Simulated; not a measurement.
# Cu32PO15: the cost of one run

Computed with an electronic-structure code (DFT, PBE, plane-wave PAW, default files, scalar-relativistic, as far as a step names no other, unless a step's input says otherwise).

The COD entry's cell or inner coordinates are ideal or old and differ from later refinements, so a difference from it is no clean test against experiment.

1 further run of the same task is left out (it didn't finish).

**1. The system as given**

It takes space group P-43m (No. 215, cubic). The conventional cell has a = 8.520 Å, b = 8.520 Å, c = 8.520 Å, α = 90.00°, β = 90.00°, γ = 90.00°. Cu (site symmetry 3m) has 1 P at 1.84 Å and 1 O at 1.84 Å in its first shell of neighbours. Cu (site symmetry m) has 2 O at 1.84 Å in its first shell of neighbours. Cu (site symmetry 3m) has 2 O at 1.84 Å in its first shell of neighbours. P (site symmetry -43m) has 4 Cu at 1.84 Å in its first shell of neighbours. O (site symmetry -42m) is surrounded by 4 Cu at 1.84 Å. Around O (site symmetry -43m) lie 4 Cu at 1.84 Å. Only part of the 10 independent sites is listed.

Coordinates:

```
CELL_PARAMETERS angstrom
8.52000 0.00000 0.00000
0.00000 8.52000 0.00000
0.00000 0.00000 8.52000
ATOMIC_POSITIONS crystal
Cu 0.12500 0.12500 0.12500
Cu 0.12500 0.12500 0.62500
Cu 0.12500 0.62500 0.12500
Cu 0.12500 0.62500 0.62500
Cu 0.62500 0.12500 0.12500
Cu 0.62500 0.12500 0.62500
Cu 0.62500 0.62500 0.12500
Cu 0.62500 0.62500 0.62500
Cu 0.12500 0.37500 0.37500
Cu 0.12500 0.37500 0.87500
Cu 0.12500 0.87500 0.37500
Cu 0.12500 0.87500 0.87500
Cu 0.62500 0.37500 0.37500
Cu 0.62500 0.37500 0.87500
Cu 0.62500 0.87500 0.37500
Cu 0.62500 0.87500 0.87500
Cu 0.37500 0.37500 0.12500
Cu 0.37500 0.37500 0.62500
Cu 0.37500 0.87500 0.12500
Cu 0.37500 0.87500 0.62500
Cu 0.87500 0.37500 0.12500
Cu 0.87500 0.37500 0.62500
Cu 0.87500 0.87500 0.12500
Cu 0.87500 0.87500 0.62500
Cu 0.37500 0.12500 0.37500
Cu 0.37500 0.12500 0.87500
Cu 0.37500 0.62500 0.37500
Cu 0.37500 0.62500 0.87500
Cu 0.87500 0.12500 0.37500
Cu 0.87500 0.12500 0.87500
Cu 0.87500 0.62500 0.37500
Cu 0.87500 0.62500 0.87500
P 0.00000 0.00000 0.00000
O 0.00000 0.00000 0.50000
O 0.00000 0.50000 0.00000
O 0.00000 0.50000 0.50000
O 0.50000 0.00000 0.00000
O 0.50000 0.00000 0.50000
O 0.50000 0.50000 0.00000
O 0.50000 0.50000 0.50000
O 0.25000 0.25000 0.25000
O 0.25000 0.25000 0.75000
O 0.25000 0.75000 0.25000
O 0.25000 0.75000 0.75000
O 0.75000 0.25000 0.25000
O 0.75000 0.25000 0.75000
O 0.75000 0.75000 0.25000
O 0.75000 0.75000 0.75000
```

Atom 33 of the input is the impurity.

**2. Gradients at the starting positions**

Input file input.yaml:

```yaml
crystal:
  lattice:
    - [8.52, 0.0, 0.0]
    - [0.0, 8.52, 0.0]
    - [0.0, 0.0, 8.52]
  atoms:
    - { symbol: Cu, position: [0.125, 0.125, 0.125] }
    - { symbol: Cu, position: [0.125, 0.125, 0.625] }
    - { symbol: Cu, position: [0.125, 0.625, 0.125] }
    - { symbol: Cu, position: [0.125, 0.625, 0.625] }
    - { symbol: Cu, position: [0.625, 0.125, 0.125] }
    - { symbol: Cu, position: [0.625, 0.125, 0.625] }
    - { symbol: Cu, position: [0.625, 0.625, 0.125] }
    - { symbol: Cu, position: [0.625, 0.625, 0.625] }
    - { symbol: Cu, position: [0.125, 0.375, 0.375] }
    - { symbol: Cu, position: [0.125, 0.375, 0.875] }
    - { symbol: Cu, position: [0.125, 0.875, 0.375] }
    - { symbol: Cu, position: [0.125, 0.875, 0.875] }
    - { symbol: Cu, position: [0.625, 0.375, 0.375] }
    - { symbol: Cu, position: [0.625, 0.375, 0.875] }
    - { symbol: Cu, position: [0.625, 0.875, 0.375] }
    - { symbol: Cu, position: [0.625, 0.875, 0.875] }
    - { symbol: Cu, position: [0.375, 0.375, 0.125] }
    - { symbol: Cu, position: [0.375, 0.375, 0.625] }
    - { symbol: Cu, position: [0.375, 0.875, 0.125] }
    - { symbol: Cu, position: [0.375, 0.875, 0.625] }
    - { symbol: Cu, position: [0.875, 0.375, 0.125] }
    - { symbol: Cu, position: [0.875, 0.375, 0.625] }
    - { symbol: Cu, position: [0.875, 0.875, 0.125] }
    - { symbol: Cu, position: [0.875, 0.875, 0.625] }
    - { symbol: Cu, position: [0.375, 0.125, 0.375] }
    - { symbol: Cu, position: [0.375, 0.125, 0.875] }
    - { symbol: Cu, position: [0.375, 0.625, 0.375] }
    - { symbol: Cu, position: [0.375, 0.625, 0.875] }
    - { symbol: Cu, position: [0.875, 0.125, 0.375] }
    - { symbol: Cu, position: [0.875, 0.125, 0.875] }
    - { symbol: Cu, position: [0.875, 0.625, 0.375] }
    - { symbol: Cu, position: [0.875, 0.625, 0.875] }
    - { symbol: P, position: [0.0, 0.0, 0.0] }
    - { symbol: O, position: [0.0, 0.0, 0.5] }
    - { symbol: O, position: [0.0, 0.5, 0.0] }
    - { symbol: O, position: [0.0, 0.5, 0.5] }
    - { symbol: O, position: [0.5, 0.0, 0.0] }
    - { symbol: O, position: [0.5, 0.0, 0.5] }
    - { symbol: O, position: [0.5, 0.5, 0.0] }
    - { symbol: O, position: [0.5, 0.5, 0.5] }
    - { symbol: O, position: [0.25, 0.25, 0.25] }
    - { symbol: O, position: [0.25, 0.25, 0.75] }
    - { symbol: O, position: [0.25, 0.75, 0.25] }
    - { symbol: O, position: [0.25, 0.75, 0.75] }
    - { symbol: O, position: [0.75, 0.25, 0.25] }
    - { symbol: O, position: [0.75, 0.25, 0.75] }
    - { symbol: O, position: [0.75, 0.75, 0.25] }
    - { symbol: O, position: [0.75, 0.75, 0.75] }
total_charge: -1
kpoints:
  mp_grid: { grid: [2, 2, 2] }
scf:
  occupations: { method: fermi_dirac, width: 0.01 }
hamiltonian:
  xc: pbe
  pseudopotentials: { kind: paw }
output:
  forces: true
  stress: true
  populations: true
  efg:
    quadrupole_moments_barn: { Cu: -0.22, O: -0.02558 }
    contact_densities: true
  write_density: true
  write_potential: true
  elf: true
  volumetric_format: npy
```

On the command line:

```bash
dft run input.yaml --threads 4 --pin off --max-ram 8192MiB --backend cpu --events-out ev --progress --plain --runs-dir out
```

Q: Estimate wall time and peak memory on 4 threads of Arm Neoverse V2, shared host.

About 63 s, with a peak of 4.2 GiB.
